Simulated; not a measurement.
**SiTe2: a single-point run**

Wanted: a converged single-point run for SiTe2, and a check of what comes out. The structure is shown as the input types it. The cell is built on a prototype (3R-MoS2 type) and needn't be the phase found in nature.

Program: an electronic-structure code. Level of theory: density functional or hybrid calculation with the settings of its input, plane waves (as first typed). These are calculated values, not measurements.

### 1 The starting structure

The structure is trigonal, space group R3m (No. 160). Conventional cell: a = 3.857 Å, b = 3.857 Å, c = 18.124 Å, α = 90.00°, β = 90.00°, γ = 120.00°. Around Si (site symmetry 3m) lie 6 Te at 2.82 to 2.86 Å. Te (site symmetry 3m) is surrounded by 3 Si at 2.86 Å. Te (site symmetry 3m) is surrounded by 3 Si at 2.82 Å.


Structure file:

```
CELL_PARAMETERS angstrom
1.92866 1.11351 6.04128
-1.92866 1.11351 6.04128
0.00000 -2.22702 6.04128
ATOMIC_POSITIONS crystal
Si 0.99877 0.99877 0.99877
Te 0.43083 0.43083 0.43083
Te 0.23707 0.23707 0.23707
```

### 2 The calculation

Input file input.yaml:

```yaml
crystal:
  lattice:
    - [1.9286588737, 1.1135117199, 6.0412807371]
    - [-1.9286588737, 1.1135117199, 6.0412807371]
    - [0.0, -2.2270234399, 6.0412807371]
  atoms:
    - { symbol: Si, position: [-0.0012317406, -0.0012317406, -0.0012317406] }
    - { symbol: Te, position: [0.4308317631, 0.4308317631, 0.4308317631] }
    - { symbol: Te, position: [0.2370666442, 0.2370666442, 0.2370666442] }
kpoints:
  mp_grid: { grid: [6, 6, 6] }
hamiltonian:
  xc: pbesol
scf:
  occupations: { method: fermi_dirac, width: 0.02 }
  n_extra_bands: 4
  max_iter: 51
output:
  forces: true
  stress: true
  eigenvalues: true
total_charge: -1
```

The run is started by

```
$ dft run input.yaml --threads 4 --pin off --max-ram 3686MiB --backend cpu --events-out ev --progress --plain --runs-dir out
```

What happens when this is run?

The run converged and reported no error. Convergence says nothing about whether the input makes sense.

Look at the input: total_charge is -1. The typed charge changes the electron count, so this is no longer the system that was meant.

The test: delete total_charge (the default then holds).

Timing: the run behind this (3 atoms in its input) took 3.9 s (wall time) on 4 threads (processor not recorded). The program was a development build.
